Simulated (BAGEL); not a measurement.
# ZnHSBr (SMILES [SH][Zn][Br]): B3LYP/def2-SVPD (density fitting with qzvpp-jkfit)

Aim: the energy change on altering one bond length of ZnHSBr at B3LYP/def2-SVPD (density fitting with qzvpp-jkfit), from 2 runs. 

The results are computed with BAGEL 1.2.2.

3 further runs of the same task are left out: 1 that didn't finish, 2 set aside as unsound or not needed. Runs told in other sessions of the task aren't counted.

**1. The system as given**

ZnHSBr: 4 atoms, total charge 0, spin state singlet. As SMILES, `[SH][Zn][Br]`. The coordinates come from a PBE0-D4/def2-TZVP relaxation.

Bond lengths: S1–Zn2 2.156 Å, Zn2–Br3 2.233 Å, S1–H4 1.345 Å. Angles: S1–Zn2–Br3 179.1°, Zn2–S1–H4 92.6°.

**2. A single-point energy at B3LYP/def2-SVPD (density fitting with qzvpp-jkfit)**

The input, input.json:

```json
{ "bagel" : [

{
  "title" : "molecule",
  "basis" : "def2-svpd.json",
  "df_basis" : "qzvpp-jkfit",
  "angstrom" : "true",
  "geometry" : [
    { "atom" : "S", "xyz" : [      -0.787100,       1.127200,      -0.893500 ] },
    { "atom" : "Zn", "xyz" : [       0.018900,      -0.640200,       0.042700 ] },
    { "atom" : "Br", "xyz" : [       0.831800,      -2.490800,       0.991900 ] },
    { "atom" : "H", "xyz" : [      -0.008000,       1.943500,      -0.161400 ] }
  ]
},

{
  "title" : "ks",
  "xc_func" : "b3lyp"
},

{
  "title" : "print",
  "file" : "orbitals.molden",
  "orbitals" : "true"
}

]}
```

The basis set def2-SVPD is read from a file made from the Basis Set Exchange's data (not shown).

Launch:

```console
$ BAGEL_NUM_THREADS=1 BAGEL input.json > input.out
```

The program printed:

```text
* using 1 threads per process

  ===============================================================
  ===============================================================

  *** Geometry ***

  { "atom" : "S", "xyz" : [     -1.487403,      2.130099,     -1.688470 ] },
  { "atom" : "Zn", "xyz" : [      0.035716,     -1.209803,      0.080691 ] },
  { "atom" : "Br", "xyz" : [      1.571874,     -4.706930,      1.874419 ] },
  { "atom" : "H", "xyz" : [     -0.015118,      3.672683,     -0.305002 ] },

  Number of auxiliary basis functions:      676

  Since a DF basis is specified, we compute 2- and 3-index integrals:
    o Being stored without compression. Storage requirement is 0.065 GB

  Number of basis functions:      110
  Number of electrons      :       82

    * METHOD: MOLECULE                             0.59

  *** Kohn-Sham DFT ***

    * Removing 5625 points whose weight is below 1.00e-10
    * Grid points: 53999

  === Nuclear Repulsion ===
   450.5288453305

       - DIIS with orbital gradients will be used.

  === KS iteration (b3lyp / def2-svpd.json) ===
      0      -4627.13277210          0.11372665           0.58
      1      -4084.31902707          0.20835967           0.55
      2      -4478.39085502          0.16170636           0.58
      3      -4734.51545973          0.09655118           0.59
      4      -4708.67825346          0.16020790           0.58
      5      -4747.61307701          0.06588312           0.59
      6      -4751.06539873          0.02914748           0.59
      7      -4745.84346806          0.05903153           0.59
      8      -4751.63125982          0.01559584           0.60
      9      -4751.83642330          0.00423386           0.59
     10      -4751.85252050          0.00117112           0.59
     11      -4751.85343479          0.00041910           0.59
     12      -4751.85357439          0.00008363           0.60
     13      -4751.85357954          0.00001722           0.59
     14      -4751.85357973          0.00000511           0.60
     15      -4751.85357976          0.00000293           0.60
     16      -4751.85357976          0.00000104           0.59
     17      -4751.85357977          0.00000023           0.59
     18      -4751.85357977          0.00000013           0.61
     19      -4751.85357977          0.00000003           0.58
     20      -4751.85357977          0.00000002           0.61
     21      -4751.85357977          0.00000001           0.63
    * SCF iteration converged.

    * Permanent dipole moment:
           (   -0.053676,    -0.380464,    -0.028059) a.u.

    * METHOD: KS                                  13.27

    * METHOD: PRINT                                0.03

  ===============================================================
```

Wall time 14 s (1 thread of Arm Neoverse V1, shared host); peak memory 0.4 GiB.

**3. The distorted shape at the same level**

The input, dft.json:

```json
{ "bagel": [

{
  "title": "molecule",
  "basis": "def2-svpd.json",
  "df_basis": "qzvpp-jkfit",
  "angstrom": "true",
  "geometry": [
    { "atom": "S", "xyz": [      -1.028884,       1.657384,      -1.174341 ] },
    { "atom": "Zn", "xyz": [       0.018900,      -0.640200,       0.042700 ] },
    { "atom": "Br", "xyz": [       0.831800,      -2.490800,       0.991900 ] },
    { "atom": "H", "xyz": [      -0.249784,       2.473684,      -0.442241 ] }
  ]
},

{ "title": "ks", "xc_func": "b3lyp" },

{ "title": "print", "file": "orbitals.molden", "orbitals": "true" }

]}
```

The basis set def2-SVPD is read from a file made from the Basis Set Exchange's data (not shown).

Launch:

```console
$ BAGEL_NUM_THREADS=1 BAGEL dft.json > dft.out
```

The program printed:

```text
* using 1 threads per process

  ===============================================================
  ===============================================================

  *** Geometry ***

  { "atom" : "S", "xyz" : [     -1.944309,      3.132002,     -2.219183 ] },
  { "atom" : "Zn", "xyz" : [      0.035716,     -1.209803,      0.080691 ] },
  { "atom" : "Br", "xyz" : [      1.571874,     -4.706930,      1.874419 ] },
  { "atom" : "H", "xyz" : [     -0.472023,      4.674585,     -0.835714 ] },

  Number of auxiliary basis functions:      676

  Since a DF basis is specified, we compute 2- and 3-index integrals:
    o Being stored without compression. Storage requirement is 0.065 GB

  Number of basis functions:      110
  Number of electrons      :       82

    * METHOD: MOLECULE                             0.59

  *** Kohn-Sham DFT ***

    * Removing 5096 points whose weight is below 1.00e-10
    * Grid points: 54528

  === Nuclear Repulsion ===
   413.1016444908

       - DIIS with orbital gradients will be used.

  === KS iteration (b3lyp / def2-svpd.json) ===
      0      -4625.45067446          0.11351106           0.62
      1      -4044.45263922          0.19272496           0.58
      2      -4469.03035334          0.14891895           0.59
      3      -4739.80831697          0.09635118           0.62
      4      -4738.52170707          0.07290501           0.62
      5      -4748.94296693          0.05044315           0.60
      6      -4751.41872060          0.01913982           0.61
      7      -4751.73035936          0.00934456           0.60
      8      -4751.80857277          0.00226588           0.59
      9      -4751.81073145          0.00155881           0.61
     10      -4751.81331371          0.00022126           0.60
     11      -4751.81333984          0.00015306           0.59
     12      -4751.81336304          0.00003028           0.59
     13      -4751.81336372          0.00001035           0.59
     14      -4751.81336379          0.00000307           0.61
     15      -4751.81336380          0.00000081           0.62
     16      -4751.81336380          0.00000033           0.61
     17      -4751.81336380          0.00000009           0.61
     18      -4751.81336380          0.00000004           0.58
     19      -4751.81336380          0.00000001           0.58
     20      -4751.81336380          0.00000001           0.59
    * SCF iteration converged.

    * Permanent dipole moment:
           (   -0.291292,     0.194156,    -0.307745) a.u.

    * METHOD: KS                                  12.85

    * METHOD: PRINT                                0.03

  ===============================================================
```

Run time: 14 s. Hardware: 1 thread of Arm Neoverse V1, shared host; peak memory 0.41 GiB.

**4. Results**

Level: B3LYP/def2-SVPD (density fitting with qzvpp-jkfit).

| quantity | value |
| --- | --- |
| first shape: total energy | -4751.85358 Eh |
| first shape: dipole moment | 0.98 D |
| first shape: HOMO energy | -7.50 eV |
| first shape: LUMO energy | -1.82 eV |
| first shape: HOMO–LUMO gap | 5.68 eV |
| distorted shape: total energy | -4751.81336 Eh |
| distorted shape: dipole moment | 1.18 D |
| distorted shape: HOMO energy | -6.81 eV |
| distorted shape: LUMO energy | -3.37 eV |
| distorted shape: HOMO–LUMO gap | 3.44 eV |
| energy change with the S1–Zn2 bond stretched from 2.156 to 2.803 Å | 1.094 eV |

With the S1–Zn2 bond stretched from 2.156 to 2.803 Å the energy rises by 1.09 eV (106 kJ/mol). The first shape isn't relaxed at this level, so the change isn't measured from a minimum.
